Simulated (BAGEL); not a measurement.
# C16H21B (SMILES C=C(C)[C@]12C[C@](B3/C=C\C=C/[C@H](C)/C=C\3)(C1)C2) at 3 levels

Aim: a comparison of 3 runs (HF/def2-SVP, B3LYP/3-21G, B3LYP/6-31G*) of C16H21B. 

The calculation is run with BAGEL 1.2.2.

3 further runs of the same task are left out: 2 that didn't finish, 1 set aside as unsound or not needed.

## 1. Starting point

C16H21B: 38 atoms, total charge 0, spin state singlet. As SMILES, `C=C(C)[C@]12C[C@](B3/C=C\C=C/[C@H](C)/C=C\3)(C1)C2`. The coordinates come from a GFN2-xTB relaxation. This is one conformer, not always the lowest.

Some bond lengths: C1–C2 1.325 Å, C2–C3 1.499 Å, C2–C4 1.482 Å, C4–C5 1.536 Å, C5–C6 1.559 Å, C6–B7 1.573 Å, B7–C8 1.543 Å, C8–C9 1.352 Å, C9–C10 1.440 Å, C10–C11 1.337 Å, C11–C12 1.495 Å, C12–C13 1.524 Å, C12–C14 1.500 Å, B7–C15 1.544 Å, C14–C15 1.337 Å, C4–C16 1.541 Å. Some angles: C1–C2–C3 123.2°, C1–C2–C4 121.7°, C3–C2–C4 115.2°, C2–C4–C5 127.8°, C2–C4–C16 127.1°, C2–C4–C17 127.0°, C5–C4–C16 87.1°, C5–C4–C17 87.2°, C16–C4–C17 87.0°, C4–C5–C6 75.2°.

## 2. A single-point energy at HF/def2-SVP (density fitting with cc-pv5z-jkfit) (run 1)

job.json

```json
{ "bagel" : [

{
  "title" : "molecule",
  "basis" : "svp",
  "df_basis" : "cc-pv5z-jkfit",
  "angstrom" : "false",
  "geometry" : [
    { "atom" : "C", "xyz" : [ -8.90378479,  2.09799284,  2.11585075 ] },
    { "atom" : "C", "xyz" : [ -7.89994337,  0.73665304,  0.27041981 ] },
    { "atom" : "C", "xyz" : [ -9.43973001, -0.47150557, -1.77741970 ] },
    { "atom" : "C", "xyz" : [ -5.13825982,  0.30653247,  0.09516661 ] },
    { "atom" : "C", "xyz" : [ -3.08153860,  1.18321422,  1.94556753 ] },
    { "atom" : "C", "xyz" : [ -1.62561800, -0.25908145, -0.16960292 ] },
    { "atom" : "B", "xyz" : [  1.32067290, -0.65072719, -0.24608014 ] },
    { "atom" : "C", "xyz" : [  2.35329484, -2.80592204,  1.42457004 ] },
    { "atom" : "C", "xyz" : [  4.53727022, -4.12852246,  1.31258487 ] },
    { "atom" : "C", "xyz" : [  6.79197805, -3.63027727, -0.12625260 ] },
    { "atom" : "C", "xyz" : [  7.88183980, -1.38554719, -0.52676116 ] },
    { "atom" : "C", "xyz" : [  6.85978142,  1.07599116,  0.41101543 ] },
    { "atom" : "C", "xyz" : [  8.93778096,  2.98253585,  0.99514867 ] },
    { "atom" : "C", "xyz" : [  5.21515278,  1.86856119, -1.75748309 ] },
    { "atom" : "C", "xyz" : [  2.83065856,  1.08530751, -2.03984597 ] },
    { "atom" : "C", "xyz" : [ -3.76291715, -2.25988568,  0.01224543 ] },
    { "atom" : "C", "xyz" : [ -3.36282433,  1.15443369, -2.05558739 ] },
    { "atom" : "H", "xyz" : [ -7.75239356,  2.94271932,  3.56500613 ] },
    { "atom" : "H", "xyz" : [ -10.90954010,  2.42039901,  2.24826386 ] },
    { "atom" : "H", "xyz" : [ -8.83040672,  0.21803660, -3.61916568 ] },
    { "atom" : "H", "xyz" : [ -9.17182354, -2.51299560, -1.74977301 ] },
    { "atom" : "H", "xyz" : [ -11.43754847, -0.05907284, -1.53901185 ] },
    { "atom" : "H", "xyz" : [ -2.73133455,  3.20633611,  2.06613206 ] },
    { "atom" : "H", "xyz" : [ -3.07826937,  0.32268963,  3.81352401 ] },
    { "atom" : "H", "xyz" : [  0.97360580, -3.61468703,  2.71655689 ] },
    { "atom" : "H", "xyz" : [  4.65581274, -5.87697266,  2.38914294 ] },
    { "atom" : "H", "xyz" : [  7.77106405, -5.30512264, -0.78727880 ] },
    { "atom" : "H", "xyz" : [  9.61386828, -1.28474920, -1.60927187 ] },
    { "atom" : "H", "xyz" : [  5.68975749,  0.74411746,  2.08096641 ] },
    { "atom" : "H", "xyz" : [ 10.10408213,  3.32211963, -0.66501352 ] },
    { "atom" : "H", "xyz" : [ 10.14457896,  2.28460330,  2.50611699 ] },
    { "atom" : "H", "xyz" : [  8.11527766,  4.76980102,  1.59069586 ] },
    { "atom" : "H", "xyz" : [  6.11929224,  3.07411197, -3.14580818 ] },
    { "atom" : "H", "xyz" : [  1.82436050,  1.82379358, -3.66820407 ] },
    { "atom" : "H", "xyz" : [ -3.84874851, -3.39644256,  1.72465855 ] },
    { "atom" : "H", "xyz" : [ -4.05402946, -3.42815216, -1.65604259 ] },
    { "atom" : "H", "xyz" : [ -3.07619067,  3.18193975, -2.25278031 ] },
    { "atom" : "H", "xyz" : [ -3.63532284,  0.26771750, -3.89225000 ] }
  ]
},
{ "title" : "hf" },
{ "title" : "print", "file" : "orbitals.molden", "orbitals" : "true" }

]}
```

Started as:

```sh
$ BAGEL_NUM_THREADS=1 BAGEL job.json > job.out
```

The program printed:

```text
* using 1 threads per process

  ===============================================================
  ===============================================================

  *** Geometry ***

  { "atom" : "C", "xyz" : [     -8.903785,      2.097993,      2.115851 ] },
  { "atom" : "C", "xyz" : [     -7.899943,      0.736653,      0.270420 ] },
  { "atom" : "C", "xyz" : [     -9.439730,     -0.471506,     -1.777420 ] },
[... 34 lines of this table left out ...]
  { "atom" : "H", "xyz" : [     -3.635323,      0.267717,     -3.892250 ] },

  Number of auxiliary basis functions:     4225

  Since a DF basis is specified, we compute 2- and 3-index integrals:
    o Being stored without compression. Storage requirement is 3.977 GB

  Number of basis functions:      343
  Number of electrons      :      122

    * METHOD: MOLECULE                           105.87

  *** RHF ***

  === Nuclear Repulsion ===
  1113.2974874228

      * DIIS with orbital gradients will be used.

  === RHF iteration (svp) ===
      0       -641.64431479          0.00723667          25.28
      1       -642.11464667          0.00324619          23.97
      2       -642.18167844          0.00091944          24.18
[... 12 lines of this table left out ...]
     15       -642.18975536          0.00000001          25.02
    * SCF iteration converged.

    * Permanent dipole moment:
           (   -0.777845,     0.090279,     0.107250) a.u.

    * METHOD: HF                                 411.49

    * METHOD: PRINT                                0.11

  ===============================================================
```

Run time: 8.6 min. Hardware: 1 thread of Intel Xeon 6975P-C (Granite Rapids), shared host; peak memory 9.7 GiB.

## 3. Energy and gradient at B3LYP/3-21G (density fitting with cc-pv5z-jkfit) (run 2)

calc.json

```json
{ "bagel": [

{
  "title": "molecule",
  "basis": "3-21g",
  "df_basis": "cc-pv5z-jkfit",
  "angstrom": true,
  "geometry": [
    { "atom": "C", "xyz": [   -4.711680,    1.110210,    1.119660 ] },
    { "atom": "C", "xyz": [   -4.180470,    0.389820,    0.143100 ] },
    { "atom": "C", "xyz": [   -4.995290,   -0.249510,   -0.940570 ] },
    { "atom": "C", "xyz": [   -2.719050,    0.162210,    0.050360 ] },
    { "atom": "C", "xyz": [   -1.630680,    0.626130,    1.029550 ] },
    { "atom": "C", "xyz": [   -0.860240,   -0.137100,   -0.089750 ] },
    { "atom": "B", "xyz": [    0.698870,   -0.344350,   -0.130220 ] },
    { "atom": "C", "xyz": [    1.245310,   -1.484830,    0.753850 ] },
    { "atom": "C", "xyz": [    2.401020,   -2.184720,    0.694590 ] },
    { "atom": "C", "xyz": [    3.594160,   -1.921060,   -0.066810 ] },
    { "atom": "C", "xyz": [    4.170890,   -0.733200,   -0.278750 ] },
    { "atom": "C", "xyz": [    3.630040,    0.569390,    0.217500 ] },
    { "atom": "C", "xyz": [    4.729670,    1.578290,    0.526610 ] },
    { "atom": "C", "xyz": [    2.759740,    0.988800,   -0.930020 ] },
    { "atom": "C", "xyz": [    1.497920,    0.574320,   -1.079440 ] },
    { "atom": "C", "xyz": [   -1.991250,   -1.195880,    0.006480 ] },
    { "atom": "C", "xyz": [   -1.779530,    0.610900,   -1.087770 ] },
    { "atom": "H", "xyz": [   -4.102390,    1.557220,    1.886520 ] },
    { "atom": "H", "xyz": [   -5.773080,    1.280820,    1.189730 ] },
    { "atom": "H", "xyz": [   -4.672850,    0.115380,   -1.915180 ] },
    { "atom": "H", "xyz": [   -4.853520,   -1.329820,   -0.925940 ] },
    { "atom": "H", "xyz": [   -6.052490,   -0.031260,   -0.814410 ] },
    { "atom": "H", "xyz": [   -1.445360,    1.696720,    1.093350 ] },
    { "atom": "H", "xyz": [   -1.628950,    0.170760,    2.018030 ] },
    { "atom": "H", "xyz": [    0.515210,   -1.912810,    1.437540 ] },
    { "atom": "H", "xyz": [    2.463750,   -3.109960,    1.264280 ] },
    { "atom": "H", "xyz": [    4.112270,   -2.807350,   -0.416610 ] },
    { "atom": "H", "xyz": [    5.087440,   -0.679860,   -0.851590 ] },
    { "atom": "H", "xyz": [    3.010890,    0.393770,    1.101200 ] },
    { "atom": "H", "xyz": [    5.346850,    1.757990,   -0.351910 ] },
    { "atom": "H", "xyz": [    5.368280,    1.208960,    1.326180 ] },
    { "atom": "H", "xyz": [    4.294420,    2.524070,    0.841760 ] },
    { "atom": "H", "xyz": [    3.238190,    1.626750,   -1.664690 ] },
    { "atom": "H", "xyz": [    0.965410,    0.965110,   -1.941130 ] },
    { "atom": "H", "xyz": [   -2.036670,   -1.797320,    0.912650 ] },
    { "atom": "H", "xyz": [   -2.145300,   -1.814100,   -0.876340 ] },
    { "atom": "H", "xyz": [   -1.627850,    1.683810,   -1.192120 ] },
    { "atom": "H", "xyz": [   -1.923730,    0.141670,   -2.059690 ] }
  ]
},
{
  "title": "force",
  "method": [
    { "title": "ks", "xc_func": "b3lyp", "charge": 0 }
  ]
}

]}
```

Started as:

```sh
$ BAGEL_NUM_THREADS=1 BAGEL calc.json > calc.out
```

The program printed:

```text
* using 1 threads per process

  ===============================================================
  ===============================================================

  *** Geometry ***

  { "atom" : "C", "xyz" : [     -8.903785,      2.097993,      2.115851 ] },
  { "atom" : "C", "xyz" : [     -7.899943,      0.736653,      0.270420 ] },
  { "atom" : "C", "xyz" : [     -9.439730,     -0.471506,     -1.777420 ] },
[... 34 lines of this table left out ...]
  { "atom" : "H", "xyz" : [     -3.635323,      0.267718,     -3.892250 ] },

[... 14 lines left out ...]
    * Removing 98929 points whose weight is below 1.00e-10
[... 13 lines left out ...]
    * SCF iteration converged.
[... 1 line left out ...]
    * Permanent dipole moment:
[... 158 lines left out ...]
    * METHOD: FORCE                              915.79

  ===============================================================
```

It took 17 min on 1 thread of Intel Xeon 6975P-C (Granite Rapids), shared host; peak memory 13 GiB.

## 4. A single-point energy at B3LYP/6-31G(d) (density fitting with cc-pv5z-jkfit, spherical functions) (run 3)

calc.json

```json
{ "bagel" : [

{
  "title" : "molecule",
  "basis" : "6-31gs.json",
  "df_basis" : "cc-pv5z-jkfit",
  "angstrom" : true,
  "geometry" : [
    { "atom" : "C", "xyz" : [   -4.711680,    1.110210,    1.119660 ] },
    { "atom" : "C", "xyz" : [   -4.180470,    0.389820,    0.143100 ] },
    { "atom" : "C", "xyz" : [   -4.995290,   -0.249510,   -0.940570 ] },
    { "atom" : "C", "xyz" : [   -2.719050,    0.162210,    0.050360 ] },
    { "atom" : "C", "xyz" : [   -1.630680,    0.626130,    1.029550 ] },
    { "atom" : "C", "xyz" : [   -0.860240,   -0.137100,   -0.089750 ] },
    { "atom" : "B", "xyz" : [    0.698870,   -0.344350,   -0.130220 ] },
    { "atom" : "C", "xyz" : [    1.245310,   -1.484830,    0.753850 ] },
    { "atom" : "C", "xyz" : [    2.401020,   -2.184720,    0.694590 ] },
    { "atom" : "C", "xyz" : [    3.594160,   -1.921060,   -0.066810 ] },
    { "atom" : "C", "xyz" : [    4.170890,   -0.733200,   -0.278750 ] },
    { "atom" : "C", "xyz" : [    3.630040,    0.569390,    0.217500 ] },
    { "atom" : "C", "xyz" : [    4.729670,    1.578290,    0.526610 ] },
    { "atom" : "C", "xyz" : [    2.759740,    0.988800,   -0.930020 ] },
    { "atom" : "C", "xyz" : [    1.497920,    0.574320,   -1.079440 ] },
    { "atom" : "C", "xyz" : [   -1.991250,   -1.195880,    0.006480 ] },
    { "atom" : "C", "xyz" : [   -1.779530,    0.610900,   -1.087770 ] },
    { "atom" : "H", "xyz" : [   -4.102390,    1.557220,    1.886520 ] },
    { "atom" : "H", "xyz" : [   -5.773080,    1.280820,    1.189730 ] },
    { "atom" : "H", "xyz" : [   -4.672850,    0.115380,   -1.915180 ] },
    { "atom" : "H", "xyz" : [   -4.853520,   -1.329820,   -0.925940 ] },
    { "atom" : "H", "xyz" : [   -6.052490,   -0.031260,   -0.814410 ] },
    { "atom" : "H", "xyz" : [   -1.445360,    1.696720,    1.093350 ] },
    { "atom" : "H", "xyz" : [   -1.628950,    0.170760,    2.018030 ] },
    { "atom" : "H", "xyz" : [    0.515210,   -1.912810,    1.437540 ] },
    { "atom" : "H", "xyz" : [    2.463750,   -3.109960,    1.264280 ] },
    { "atom" : "H", "xyz" : [    4.112270,   -2.807350,   -0.416610 ] },
    { "atom" : "H", "xyz" : [    5.087440,   -0.679860,   -0.851590 ] },
    { "atom" : "H", "xyz" : [    3.010890,    0.393770,    1.101200 ] },
    { "atom" : "H", "xyz" : [    5.346850,    1.757990,   -0.351910 ] },
    { "atom" : "H", "xyz" : [    5.368280,    1.208960,    1.326180 ] },
    { "atom" : "H", "xyz" : [    4.294420,    2.524070,    0.841760 ] },
    { "atom" : "H", "xyz" : [    3.238190,    1.626750,   -1.664690 ] },
    { "atom" : "H", "xyz" : [    0.965410,    0.965110,   -1.941130 ] },
    { "atom" : "H", "xyz" : [   -2.036670,   -1.797320,    0.912650 ] },
    { "atom" : "H", "xyz" : [   -2.145300,   -1.814100,   -0.876340 ] },
    { "atom" : "H", "xyz" : [   -1.627850,    1.683810,   -1.192120 ] },
    { "atom" : "H", "xyz" : [   -1.923730,    0.141670,   -2.059690 ] }
  ]
},
{
  "title" : "ks",
  "xc_func" : "b3lyp"
},
{
  "title" : "print",
  "file" : "orbitals.molden",
  "orbitals" : true
}

]}
```

The basis set 6-31G* is read from a file made from the Basis Set Exchange's data (not shown).

Started as:

```sh
$ BAGEL_NUM_THREADS=1 BAGEL calc.json > calc.out
```

The program printed:

```text
* using 1 threads per process

  ===============================================================
  ===============================================================

  *** Geometry ***

  { "atom" : "C", "xyz" : [     -8.903785,      2.097993,      2.115851 ] },
  { "atom" : "C", "xyz" : [     -7.899943,      0.736653,      0.270420 ] },
  { "atom" : "C", "xyz" : [     -9.439730,     -0.471506,     -1.777420 ] },
[... 34 lines of this table left out ...]
  { "atom" : "H", "xyz" : [     -3.635323,      0.267718,     -3.892250 ] },

  Number of auxiliary basis functions:     4225

  Since a DF basis is specified, we compute 2- and 3-index integrals:
    o Being stored without compression. Storage requirement is 2.650 GB

  Number of basis functions:      280
  Number of electrons      :      122

    * METHOD: MOLECULE                           108.59

  *** Kohn-Sham DFT ***

    * Removing 98929 points whose weight is below 1.00e-10
    * Grid points: 467499

  === Nuclear Repulsion ===
  1113.2974871003

       - DIIS with orbital gradients will be used.

  === KS iteration (b3lyp / 6-31gs.json) ===
      0       -348.17045160          0.11795815          25.28
      1        -33.47295705          0.11232148          23.50
      2        304.06504864          0.11885713          25.33
[... 24 lines of this table left out ...]
     27       -647.04725816          0.00000000          23.32
    * SCF iteration converged.

    * Permanent dipole moment:
           (   -0.792078,     0.126837,     0.117635) a.u.

    * METHOD: KS                                 708.42

    * METHOD: PRINT                                0.10

  ===============================================================
```

It took 14 min on 1 thread of Intel Xeon 6975P-C (Granite Rapids), shared host; peak memory 9.3 GiB.

## 5. Overview of the runs

| run | level | task | gradient kind | energy (Eh) | dipole moment (D) | HOMO energy (eV) | LUMO energy (eV) | wall time |
| --- | --- | --- | --- | --- | --- | --- | --- | --- |
| 1 | HF/def2-SVP (density fitting with cc-pv5z-jkfit) | energy | – | -642.189755 | 2.01 | -8.76 | 2.01 | 8.6 min |
| 2 | B3LYP/3-21G (density fitting with cc-pv5z-jkfit) | gradient | analytic | -643.529192 | 2.00 | – | – | 17 min |
| 3 | B3LYP/6-31G* (density fitting with cc-pv5z-jkfit, spherical functions) | energy | – | -647.047258 | 2.06 | -6.27 | -1.43 | 14 min |

## 6. Results

| quantity | value |
| --- | --- |
| run 3: total energy | -647.04726 Eh |
| run 3: dipole moment | 2.06 D |
| run 3: HOMO energy | -6.27 eV |
| run 3: LUMO energy | -1.43 eV |
| run 3: HOMO–LUMO gap | 4.84 eV |

**Reading.** The dipole moment (its size) runs from 2.00 D (B3LYP/3-21G) to 2.06 D (B3LYP/6-31G*). All runs together took 39 min, the longest 17 min.
